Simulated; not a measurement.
# TiSi4Mo: what a guessed cell relaxes into

The task: take a trial cell of TiSi4Mo to zero force and stress.

Computed with an electronic-structure code (DFT PBE, scalar-relativistic, plane waves, PAW, unless a step's input says otherwise).

1 further run of the same task is left out (set aside as unsound or not needed).

## 1. Starting point

The structure is orthorhombic, space group F222 (No. 22). Conventional cell: a = 4.947 Å, b = 8.524 Å, c = 8.825 Å, α = 90.00°, β = 90.00°, γ = 90.00°. Ti (site symmetry 222) has 10 Si at 2.64 to 2.88 Å as nearest neighbours. Around Si (site symmetry 2) lie 5 Si at 2.61 to 2.89 Å and 2 Ti at 2.64 Å and 3 Mo at 2.84 to 2.88 Å. Si (site symmetry 2) is surrounded by 5 Si at 2.61 to 2.89 Å and 2 Mo at 2.64 Å and 3 Ti at 2.84 to 2.88 Å. Mo (site symmetry 222) is surrounded by 10 Si at 2.64 to 2.88 Å.

Coordinates:

```cif
data_structure
_symmetry_space_group_name_H-M 'F222'
_symmetry_Int_Tables_number 22
_cell_length_a 4.9469
_cell_length_b 8.5244
_cell_length_c 8.8253
_cell_angle_alpha 90.000
_cell_angle_beta 90.000
_cell_angle_gamma 90.000
_cell_volume 372.16
loop_
_atom_site_label
_atom_site_type_symbol
_atom_site_symmetry_multiplicity
_atom_site_Wyckoff_symbol
_atom_site_fract_x
_atom_site_fract_y
_atom_site_fract_z
_atom_site_occupancy
Ti1 Ti 4 d 0.75000 0.25000 0.25000 1
Si1 Si 8 f 0.50000 0.33743 0.00000 1
Si2 Si 8 i 0.75000 0.58743 0.25000 1
Mo1 Mo 4 b 0.50000 0.00000 0.00000 1
```

The start is an ordering of an alloy on its end members' structure types: elements ordered on the sites of the TiSi2 type, Ti/Mo on Ti (F222, No. 22).

## 2. A first look at the guess

The input, input.yaml:

```yaml
crystal:
  lattice:
    - [0.0, 4.26217892, 4.41266811]
    - [2.47346377, 0.0, 4.41266811]
    - [2.47346377, 4.26217892, 0.0]
  atoms:
    - { symbol: Ti, position: [0.75, 0.75, 0.75] }
    - { symbol: Si, position: [0.83743441, 0.16256559, 0.83743441] }
    - { symbol: Si, position: [0.16256559, 0.83743441, 0.16256559] }
    - { symbol: Si, position: [0.08743441, 0.41256559, 0.08743441] }
    - { symbol: Si, position: [0.41256559, 0.08743441, 0.41256559] }
    - { symbol: Mo, position: [0.5, 0.5, 0.5] }
basis:
  ecutwfc: 420
kpoints:
  mp_grid: { grid: [4, 4, 4] }
hamiltonian:
  xc: pbe
scf:
  occupations: { method: gaussian, width: 0.1 }
  lower_state_search: "off"
output:
  forces: true
  stress: true
  eigenvalues: true
```

The run is started by

```
$ dft run input.yaml --threads 1 --pin off --max-ram 2560MiB --backend cpu --events-out ev --progress --plain --runs-dir out
```

Output, shortened:

```text
[...]
SCF converged after 6 iterations
Free energy (F): -10001.319889 eV
[...]
E sigma→0 (E₀):  -10001.309624 eV
Entropy (-TS):   -0.020531 eV (-3.422 meV/atom)
Fermi energy:    12.540868 eV
[...]
--- Forces (eV/Å), atoms counted from 1 ---
  atom   1  Ti     0.00000000     0.00000000     0.00000000
  atom   2  Si     0.00000000     0.04846369     0.00000000
  atom   3  Si     0.00000000    -0.04846369     0.00000000
  atom   4  Si    -0.00000000     0.55904331     0.00000000
  atom   5  Si     0.00000000    -0.55904331     0.00000000
  atom   6  Mo     0.00000000     0.00000000     0.00000000
[...]
--- Stress (GPa, compression-positive) ---
      -18.301439       0.000000       0.000000
        0.000000     -11.526037       0.000000
        0.000000       0.000000     -15.615783
  P = ⅓ Tr σ = -15.1478 GPa (-151.478 kbar)
--- Band table (eV; the first three rows and the last of 18) ---
  k-point 0: bands = ["-48.4509", "-44.2853", "-22.5952", "-22.5341", "-22.5327", "-20.6229", "-20.5975", "-20.5078", "0.1405", "5.2960", "6.1945", "7.0520", "7.2662", "7.9900", "8.3307", "9.6601", "9.6923", "9.9921", "10.2147", "10.7074", "10.8868", "13.4574", "14.6517", "14.6902", [...]
[...]
```

Wall time 9.9 s (1 thread of Intel Xeon at 2.50GHz (Skylake/Cascade Lake), shared host); peak memory 0.38 GiB.

The probe gives pressure -15.1 GPa, largest force 0.56 eV/Å, gap on this mesh none (metal). A guess like this is first relaxed loosely on the coarse mesh.

## 3. Rough relaxation on the coarse mesh

input.yaml, as its differences from that of step 2:

```diff
@@ -25 +25,6 @@
   eigenvalues: true
+relax:
+  adjacent_minimum: "off"
+  f_tol: 0.04
+  max_steps: 70
+  cell: { stress_tol: 0.4 }
```

The run is started by

```
$ dft run input.yaml --threads 1 --pin off --max-ram 2560MiB --backend cpu --events-out ev --progress --plain --runs-dir out
```

Output:

```text
Warning: RAYON_NUM_THREADS=1 ignored (pool sized by the plan → 1); use --threads N
Engine: dft, x86_64-unknown-linux-gnu
Pseudopotentials: kind: paw
Pseudopotential: Ti, paw, valence charge 12, recommended cutoff 420 eV (normal), Ti.paw
Pseudopotential: Si, paw, valence charge 4, recommended cutoff 420 eV (normal), Si.paw
Pseudopotential: Mo, paw, valence charge 14, recommended cutoff 420 eV (normal), Mo.paw
Functional definition: PBE
  parameter kappa = 0.804
  parameter beta = 0.06672455060314922
  exchange = pbe_x(kappa = kappa, mu = beta*pi^2/3)
  correlation = pbe_c(beta = beta)
Crystal: 6 atoms, lattice volume = 93.040 Å³
Basis set: ecut = 420 eV, 1825 PW (Γ), exchange–correlation on 90×72×72 points (8 copies of the dense FFT grid, shifted against one another)
Bands: 27, of which v1, the nominal top of the filled ones, is band 21 counted from 1 (20 counted from 0)
Symmetry: 4 space group operations
Space group: F222 (ITA 22), of the structure as read, at distance tolerance 4.5e-5 Å
k-points: 18 of 64 (time reversal used)
Non-local potential: Ti, projectors of the file, l = 0: 3, l = 1: 2, l = 2: 3, l = 3: 1
Non-local potential: Si, projectors of the file, l = 0: 2, l = 1: 2, l = 2: 2
Non-local potential: Mo, projectors of the file, l = 0: 3, l = 1: 2, l = 2: 2, l = 3: 1
PAW form: soft (Blöchl's): semilocal exchange-correlation on the pseudo side does not see the compensation charge
PAW one-centre angular grid: Ti, 590 points (default); XC on 64 Gauss nodes
PAW one-centre angular grid: Si, 110 points (default); XC on 64 Gauss nodes
PAW one-centre angular grid: Mo, 590 points (default); XC on 64 Gauss nodes
Initial density: superposition of atomic densities (neutral atoms: chi_scale 0, normalization atom), corrected by the library's trained network
Initial wavefunctions: pseudopotential atomic-orbital guess
Functional: x = pbe(κ = 0.804, μ = 0.2195149727645171), c = pbe(β = 0.06672455060314922)
SCF iter   1: F=—  HF=-10001.324428 eV  |F-HF|=—  |Δ(HF+E_count)|=         —  Δρ=7.49e-3  dr2=6.48e-2  ethr=1.77e-3  ⟨swp⟩=5.9  Hψ=2172  notcnv=0
preconditioner: auto → Kerker (q_TF=auto, 2.390 Å⁻¹)  [metal: Δε(μ)=0.040 eV  Ē_g=6.059 eV  σ=0.100 eV  W_gap=0.22  n_scr=16 (ndim 8)  ℏωp=19.6 eV  f_vac=0.000  D(μ)=3.98/eV (n_scr^D=34)]
SCF iter   2: F=—  HF=-10001.320068 eV  |F-HF|=—  |Δ(HF+E_count)|=   4.36e-3  Δρ=3.58e-3  dr2=1.12e-2  ethr=1.54e-4  ⟨swp⟩=1.0  Hψ=630  notcnv=0
SCF iter   3: F=—  HF=-10001.319852 eV  |F-HF|=—  |Δ(HF+E_count)|=   2.16e-4  Δρ=6.95e-4  dr2=3.10e-4  ethr=2.68e-5  ⟨swp⟩=1.9  Hψ=533  notcnv=0
SCF iter   4: F=—  HF=-10001.319884 eV  |F-HF|=—  |Δ(HF+E_count)|=   3.12e-5  Δρ=1.06e-4  dr2=7.42e-6  ethr=7.38e-7  ⟨swp⟩=2.3  Hψ=616  notcnv=0
SCF iter   5: F=—  HF=-10001.319889 eV  |F-HF|=—  |Δ(HF+E_count)|=   5.78e-6  Δρ=2.38e-5  dr2=3.67e-7  ethr=1.77e-8  ⟨swp⟩=2.3  Hψ=752  notcnv=0
SCF iter   6: F=-10001.319889 eV  HF=-10001.319889 eV  |F-HF|=2.12e-9  |Δ(HF+E_count)|=   2.14e-8  Δρ=3.46e-6  dr2=9.55e-9  ethr=2.38e-10  ⟨swp⟩=8.4  Hψ=2020  notcnv=0
SCF 1 converged in 6 iterations: F = -10001.319889 eV  dr2 = 9.55e-9
relax step   1: F+E_penalty+E_count = -10001.31988944 eV  Δ(F+E_penalty+E_count) = +0.000e0 eV  max|allowed force component| = 5.590e-1 eV/Å  Δτ_max = 0.0000 Å  P = -15.148 GPa  Ω = 93.040 Å³  (6 SCF iters, dr2 threshold 1.00e-7 eV, accepted)
Crystal: 6 atoms, lattice volume = 83.478 Å³
Basis set: ecut = 420 eV, 1625 PW (Γ), exchange–correlation on 90×72×72 points (8 copies of the dense FFT grid, shifted against one another)
Initial density: handed on by an earlier stage of this run
Initial wavefunctions: those handed on with the density
iter 1 solved again at ethr=1.65e-3 eV; its pass at ethr=3.10e-3 eV (dr2=6.95e-1 eV) is discarded
SCF iter   1: F=—  HF=-10001.985705 eV  |F-HF|=—  |Δ(HF+E_count)|=         —  Δρ=1.80e-2  dr2=7.01e-1  ethr=1.65e-3  ⟨swp⟩=1.0  Hψ=2620  notcnv=0
preconditioner: auto → Kerker (q_TF=auto, 2.433 Å⁻¹)  [metal: Δε(μ)=0.042 eV  Ē_g=6.648 eV  σ=0.100 eV  W_gap=0.24  n_scr=16 (ndim 8)  ℏωp=20.7 eV  f_vac=0.000  D(μ)=3.73/eV (n_scr^D=34)]
SCF iter   2: F=—  HF=-10001.929533 eV  |F-HF|=—  |Δ(HF+E_count)|=   5.62e-2  Δρ=9.32e-3  dr2=1.93e-1  ethr=1.65e-3  ⟨swp⟩=1.8  Hψ=543  notcnv=0
SCF iter   3: F=—  HF=-10001.907384 eV  |F-HF|=—  |Δ(HF+E_count)|=   2.21e-2  Δρ=1.02e-3  dr2=1.41e-3  ethr=4.60e-4  ⟨swp⟩=2.0  Hψ=617  notcnv=0
SCF iter   4: F=—  HF=-10001.907310 eV  |F-HF|=—  |Δ(HF+E_count)|=   7.33e-5  Δρ=1.79e-4  dr2=2.06e-5  ethr=3.35e-6  ⟨swp⟩=2.1  Hψ=710  notcnv=0
SCF iter   5: F=—  HF=-10001.907311 eV  |F-HF|=—  |Δ(HF+E_count)|=   9.60e-7  Δρ=3.23e-5  dr2=8.23e-7  ethr=4.90e-8  ⟨swp⟩=2.4  Hψ=819  notcnv=0
SCF iter   6: F=-10001.907311 eV  HF=-10001.907311 eV  |F-HF|=6.80e-8  |Δ(HF+E_count)|=   1.77e-7  Δρ=9.70e-6  dr2=8.27e-8  ethr=1.43e-9  ⟨swp⟩=6.6  Hψ=2162  notcnv=0
SCF 2 converged in 6 iterations: F = -10001.907311 eV  dr2 = 8.27e-8
relax step   2: F+E_penalty+E_count = -10001.90731102 eV  Δ(F+E_penalty+E_count) = -5.874e-1 eV  max|allowed force component| = 3.796e-1 eV/Å  Δτ_max = 0.0398 Å  P = -0.885 GPa  Ω = 83.478 Å³  energy of the carried Pulay correction = +1.822e-3 eV  (6 SCF iters, dr2 threshold 6.00e-7 eV, accepted)
Crystal: 6 atoms, lattice volume = 82.681 Å³
Basis set: ecut = 420 eV, 1601 PW (Γ), exchange–correlation on 90×72×72 points (8 copies of the dense FFT grid, shifted against one another)
iter 1 solved again at ethr=4.58e-5 eV; its pass at ethr=3.10e-3 eV (dr2=1.92e-2 eV) is discarded
SCF iter   1: F=—  HF=-10001.936011 eV  |F-HF|=—  |Δ(HF+E_count)|=         —  Δρ=3.41e-3  dr2=1.96e-2  ethr=4.58e-5  ⟨swp⟩=1.0  Hψ=2475  notcnv=0
preconditioner: auto → Kerker (q_TF=auto, 2.437 Å⁻¹)  [metal: Δε(μ)=0.060 eV  Ē_g=6.733 eV  σ=0.100 eV  W_gap=0.31  n_scr=16 (ndim 8)  ℏωp=20.8 eV  f_vac=0.000  D(μ)=3.39/eV (n_scr^D=26)]
SCF iter   2: F=—  HF=-10001.932874 eV  |F-HF|=—  |Δ(HF+E_count)|=   3.14e-3  Δρ=1.85e-3  dr2=5.78e-3  ethr=4.58e-5  ⟨swp⟩=1.1  Hψ=488  notcnv=0
SCF iter   3: F=—  HF=-10001.931456 eV  |F-HF|=—  |Δ(HF+E_count)|=   1.42e-3  Δρ=2.63e-4  dr2=1.03e-4  ethr=1.38e-5  ⟨swp⟩=2.1  Hψ=656  notcnv=0
SCF iter   4: F=—  HF=-10001.931441 eV  |F-HF|=—  |Δ(HF+E_count)|=   1.49e-5  Δρ=7.35e-5  dr2=3.75e-6  ethr=2.46e-7  ⟨swp⟩=2.1  Hψ=711  notcnv=0
iter 5 did not close the SCF: its close was put off for the readings that it lacked (scf_convergence_deferred on its scf_iter line)
SCF iter   5: F=-10001.931441 eV  HF=-10001.931441 eV  |F-HF|=1.21e-7  |Δ(HF+E_count)|=   3.15e-7  Δρ=1.69e-5  dr2=2.15e-7  ethr=8.94e-9  ⟨swp⟩=2.7  Hψ=800  notcnv=0
SCF iter   6: F=-10001.931441 eV  HF=-10001.931441 eV  |F-HF|=8.26e-10  |Δ(HF+E_count)|=   3.81e-8  Δρ=2.10e-6  dr2=3.07e-9  ethr=5.13e-10  ⟨swp⟩=2.9  Hψ=1958  notcnv=0
SCF 3 converged in 6 iterations: F = -10001.931441 eV  dr2 = 3.07e-9
relax step   3: F+E_penalty+E_count = -10001.93144098 eV  Δ(F+E_penalty+E_count) = -2.413e-2 eV  max|allowed force component| = 1.206e-1 eV/Å  Δτ_max = 0.0359 Å  P = +0.904 GPa  Ω = 82.681 Å³  energy of the carried Pulay correction = +1.983e-3 eV  (6 SCF iters, dr2 threshold 6.00e-7 eV, accepted)
Crystal: 6 atoms, lattice volume = 83.307 Å³
Basis set: ecut = 420 eV, 1617 PW (Γ), exchange–correlation on 90×72×72 points (8 copies of the dense FFT grid, shifted against one another)
iter 1 solved again at ethr=2.64e-5 eV; its pass at ethr=3.10e-3 eV (dr2=1.11e-2 eV) is discarded
SCF iter   1: F=—  HF=-10001.939067 eV  |F-HF|=—  |Δ(HF+E_count)|=         —  Δρ=2.65e-3  dr2=1.12e-2  ethr=2.64e-5  ⟨swp⟩=1.9  Hψ=2501  notcnv=0
preconditioner: auto → Kerker (q_TF=auto, 2.434 Å⁻¹)  [metal: Δε(μ)=0.078 eV  Ē_g=6.697 eV  σ=0.100 eV  W_gap=0.41  n_scr=16 (ndim 8)  ℏωp=20.7 eV  f_vac=0.000  D(μ)=2.85/eV (n_scr^D=16)]
SCF iter   2: F=—  HF=-10001.937587 eV  |F-HF|=—  |Δ(HF+E_count)|=   1.48e-3  Δρ=1.35e-3  dr2=3.03e-3  ethr=2.64e-5  ⟨swp⟩=1.1  Hψ=487  notcnv=0
SCF iter   3: F=—  HF=-10001.936931 eV  |F-HF|=—  |Δ(HF+E_count)|=   6.56e-4  Δρ=2.17e-4  dr2=6.13e-5  ethr=7.20e-6  ⟨swp⟩=2.3  Hψ=670  notcnv=0
SCF iter   4: F=—  HF=-10001.936910 eV  |F-HF|=—  |Δ(HF+E_count)|=   2.11e-5  Δρ=6.14e-5  dr2=3.10e-6  ethr=1.46e-7  ⟨swp⟩=2.1  Hψ=693  notcnv=0
iter 5 did not close the SCF: its close was put off for the readings that it lacked (scf_convergence_deferred on its scf_iter line)
SCF iter   5: F=-10001.936909 eV  HF=-10001.936909 eV  |F-HF|=1.80e-8  |Δ(HF+E_count)|=   4.17e-7  Δρ=1.05e-5  dr2=6.79e-8  ethr=7.39e-9  ⟨swp⟩=2.7  Hψ=799  notcnv=0
SCF iter   6: F=-10001.936909 eV  HF=-10001.936909 eV  |F-HF|=5.42e-9  |Δ(HF+E_count)|=  9.84e-10  Δρ=2.62e-6  dr2=7.39e-9  ethr=1.62e-10  ⟨swp⟩=1.9  Hψ=1568  notcnv=0
SCF 4 converged in 6 iterations: F = -10001.936909 eV  dr2 = 7.39e-9
relax step   4: F+E_penalty+E_count = -10001.93690910 eV  Δ(F+E_penalty+E_count) = -5.468e-3 eV  max|allowed force component| = 1.312e-2 eV/Å  Δτ_max = 0.0238 Å  P = +0.043 GPa  Ω = 83.307 Å³  energy of the carried Pulay correction = +1.856e-3 eV  (6 SCF iters, dr2 threshold 6.00e-7 eV, accepted)
Basis set: ecut = 420 eV, 1617 PW (Γ), exchange–correlation on 80×72×64 points (8 copies of the dense FFT grid, shifted against one another)
Initial wavefunctions: pseudopotential atomic-orbital guess (no wavefunctions were taken with the density)
iter 1 solved again at ethr=1.78e-7 eV; its pass at ethr=3.10e-3 eV (dr2=7.46e-5 eV) is discarded
SCF iter   1: F=—  HF=-10001.935520 eV  |F-HF|=—  |Δ(HF+E_count)|=         —  Δρ=1.30e-4  dr2=1.80e-6  ethr=1.78e-7  ⟨swp⟩=3.0  Hψ=3439  notcnv=0
preconditioner: auto → Kerker (q_TF=auto, 2.434 Å⁻¹)  [metal: Δε(μ)=0.059 eV  Ē_g=6.686 eV  σ=0.100 eV  W_gap=0.32  n_scr=16 (ndim 8)  ℏωp=20.7 eV  f_vac=0.000  D(μ)=3.00/eV (n_scr^D=16)]
SCF iter   2: F=—  HF=-10001.935512 eV  |F-HF|=—  |Δ(HF+E_count)|=   7.37e-6  Δρ=6.79e-5  dr2=4.95e-7  ethr=4.28e-9  ⟨swp⟩=2.5  Hψ=865  notcnv=0
SCF iter   3: F=—  HF=-10001.935513 eV  |F-HF|=—  |Δ(HF+E_count)|=   7.18e-7  Δρ=5.10e-6  dr2=4.61e-9  ethr=1.18e-9  ⟨swp⟩=2.1  Hψ=865  notcnv=0
iter 4 did not close the SCF: its close was put off for the readings that it lacked (scf_convergence_deferred on its scf_iter line)
SCF iter   4: F=-10001.935513 eV  HF=-10001.935513 eV  |F-HF|=3.82e-11  |Δ(HF+E_count)|=   6.13e-9  Δρ=1.15e-6  dr2=6.34e-10  ethr=1.10e-11  ⟨swp⟩=2.9  Hψ=871  notcnv=0
iter 5 did not close the SCF: its close was put off for the readings that it lacked (scf_convergence_deferred on its scf_iter line)
SCF iter   5: F=-10001.935513 eV  HF=-10001.935513 eV  |F-HF|=0.00e0  |Δ(HF+E_count)|=  1.78e-10  Δρ=1.02e-7  dr2=5.56e-12  ethr=1.51e-12  ⟨swp⟩=2.7  Hψ=774  notcnv=0
SCF iter   6: F=-10001.935513 eV  HF=-10001.935513 eV  |F-HF|=1.82e-12  |Δ(HF+E_count)|=  1.82e-12  Δρ=1.96e-8  dr2=2.61e-13  ethr=1.00e-12  ⟨swp⟩=1.1  Hψ=1079  notcnv=0
SCF 5 converged in 6 iterations: F = -10001.935513 eV  dr2 = 2.61e-13
relax step   5: F+E_penalty+E_count = -10001.93551306 eV  Δ(F+E_penalty+E_count) = +1.396e-3 eV  max|allowed force component| = 1.298e-2 eV/Å  Δτ_max = 0.0000 Å  P = +0.034 GPa  Ω = 83.307 Å³  stress off target by 3.28e-1 GPa  SCF on the basis re-selected at this cell (its energy is not comparable with the rows above)  (6 SCF iters)
basis re-selected at this cell: Δ(F+E_penalty+E_count) = +1.396e-3 eV, ΔP = -0.010 GPa vs the last step (what re-selecting the basis moved, of the pressure what is left beyond the Pulay correction that the steps carried, after the strain that the cell walked since its last selection, with what the two solves' SCF thresholds leave and, on support functions, any second-order correction that the steps lacked; it is no measure of the basis error at this ecutwfc). The dense FFT grid was sized anew with the basis: this SCF ran on 40×36×32 points, the steps before it on 45×36×36, so part of this shift can come from that change (see relax.cell in the input reference). This SCF's stress stands 3.28e-1 GPa from its target on what of the cell is left free (relax.cell.stress_tol is 4.00e-1 GPa) and its largest allowed force component is 1.30e-2 eV/Å (relax.f_tol is 4.00e-2 eV/Å): within both
SCF converged after 6 iterations
Free energy (F): -10001.935513 eV
Harris-Foulkes:  -10001.935513 eV  (|F-HF|=1.82e-12)
Internal energy: -10001.920523 eV  (E = F + TS)
E sigma→0 (E₀):  -10001.928018 eV
Entropy (-TS):   -0.014990 eV (-2.498 meV/atom)
Fermi energy:    14.241757 eV
--- Per-component energies (eV) ---
  E_band       = -166.251049
  E_kinetic    = 889.517037
  E_local      = -2180.010314  (includes V_loc(G=0)·N_el)
  E_nonlocal   = 251.348411
  E_hartree    = 873.266307
  E_xc         = -509.463907
  E_vxc        = -548.570442  (∫ρ·V_xc dr)
  E_paw        = -6299.963572  (= ΣΔE_a)
  E_vpaw       = -325.068560  (= ΣTr[D̂ρ^β])
  E_aug_tail   = 0.000193  (compensation charges beyond the density's cutoff)
  E_ewald      = -3026.614679
  E_smearing   = -0.014990  (= −TS)
  E_closure    = 0.000000  (closes the sum)
  Σ components = -10001.935513   (vs F -10001.935513, Δ=0.00e0)
--- Forces (eV/Å), atoms counted from 1 ---
  atom   1  Ti    -0.00000000     0.00000000     0.00000000
  atom   2  Si    -0.00000000    -0.01297590     0.00000000
  atom   3  Si    -0.00000000     0.01297590     0.00000000
  atom   4  Si     0.00000000     0.00302960    -0.00000000
  atom   5  Si     0.00000000    -0.00302960     0.00000000
  atom   6  Mo     0.00000000    -0.00000000     0.00000000
  max |Σ_I F_I| component: 7.46e-17 eV/Å
--- Stress (GPa, compression-positive) ---
        0.041662      -0.000000       0.000000
       -0.000000      -0.268992      -0.000000
        0.000000      -0.000000       0.328132
  P = ⅓ Tr σ = 0.0336 GPa (0.336 kbar)
--- Band table (eV; the first three rows and the last of 18) ---
  k-point 0: bands = ["-46.5896", "-42.2577", "-20.7776", "-20.7338", "-20.7131", "-18.6543", "-18.6194", "-18.5033", "1.0641", "6.7442", "7.8334", "8.0930", "8.1248", "9.7561", "9.9048", "10.9399", "11.3370", "11.4334", "11.7205", "12.4400", "12.5201", "15.4512", "16.9902", "17.0210", "17.1700", "17.2503", "17.5459"]
  k-point 1: bands = ["-46.5895", "-42.2577", "-20.7783", "-20.7346", "-20.7166", "-18.6553", "-18.6206", "-18.5059", "1.7375", "5.9853", "6.2900", "7.9882", "8.6726", "9.6424", "10.3605", "10.9516", "11.4882", "11.9457", "12.2072", "12.4254", "12.7434", "14.8690", "16.2097", "16.3014", "16.5313", "16.6741", "17.4981"]
  k-point 2: bands = ["-46.5894", "-42.2576", "-20.7791", "-20.7356", "-20.7199", "-18.6562", "-18.6217", "-18.5084", "3.0856", "4.2601", "5.8331", "8.0171", "8.7013", "8.8769", "10.4509", "11.1062", "11.2508", "11.9348", "13.2089", "13.4133", "14.1671", "14.8501", "15.1527", "15.8569", "16.2835", "16.5182", "17.0512"]
  k-point 17: bands = ["-46.5895", "-42.2577", "-20.7804", "-20.7324", "-20.7152", "-18.6552", "-18.6269", "-18.5030", "2.9234", "3.0455", "8.5379", "8.5530", "8.7209", "8.7869", "10.2281", "10.5180", "11.4606", "12.2289", "12.4622", "12.6676", "13.7120", "14.0472", "16.8954", "16.9274", "17.1283", "17.1866", "17.2241"]
--- Relaxed structure (4 steps of the walk, 4 accepted, 1 SCFs on fresh bases) ---
  F+E_penalty+E_count = -10001.93551306 eV   max|allowed force component| = 1.298e-2 eV/Å   (the final SCF, on the basis selected at the relaxed cell)
  cell:  # Å, volume = 83.3067 Å³
    - [0.0, 4.151363973076916, 4.286750707488393]
    - [2.340619180531525, 0.0, 4.286750707488393]
    - [2.340619180531525, 4.151363973076916, 0.0]
  atoms:
    - { symbol: Ti, position: [0.7500000000000002, 0.7499999999999998, 0.75] }
    - { symbol: Si, position: [0.8416337220252618, 0.15836627797473823, 0.8416337220252617] }
    - { symbol: Si, position: [0.15836627797473835, 0.8416337220252617, 0.15836627797473835] }
    - { symbol: Si, position: [0.09849646000086115, 0.40150353999913885, 0.09849646000086115] }
    - { symbol: Si, position: [0.40150353999913885, 0.09849646000086115, 0.4015035399991389] }
    - { symbol: Mo, position: [0.5000000000000001, 0.4999999999999999, 0.5] }
```

It took 55 s on 1 thread of Intel Xeon at 2.50GHz (Skylake/Cascade Lake), shared host; peak memory 0.4 GiB.

Step by step:

```csv
step,energy from step 1 (eV/cell),largest force component (eV/Å),pressure (GPa),volume (Å³)
1,0.0000,0.5590,-15.15,93.04
2,-0.5874,0.3796,-0.88,83.48
3,-0.6116,0.1206,0.90,82.68
4,-0.6170,0.0131,0.04,83.31
5,-0.6156,0.0130,0.03,83.31
```

Step 1 is the start. Step 5 repeats the geometry before it on a plane-wave basis chosen anew for that cell, so its energy need not be comparable with the rows above.

Lengths and angles in the start's conventional setting:

|  | before | after | change |
| --- | --- | --- | --- |
| a (Å) | 4.947 | 4.681 | -5.4 % |
| b (Å) | 8.524 | 8.303 | -2.6 % |
| c (Å) | 8.825 | 8.574 | -2.9 % |
| volume (Å³/atom) | 15.51 | 13.88 | -10.5 % |
| shortest distance (Å) | 2.609 | 2.492 | -4.5 % |
| space group (0.01 Å) | F222 | F222 | same |

Forces and stress were held to the start's 4 operations: a distortion of lower symmetry was not tested.

(Continued in part 2 of 3.)
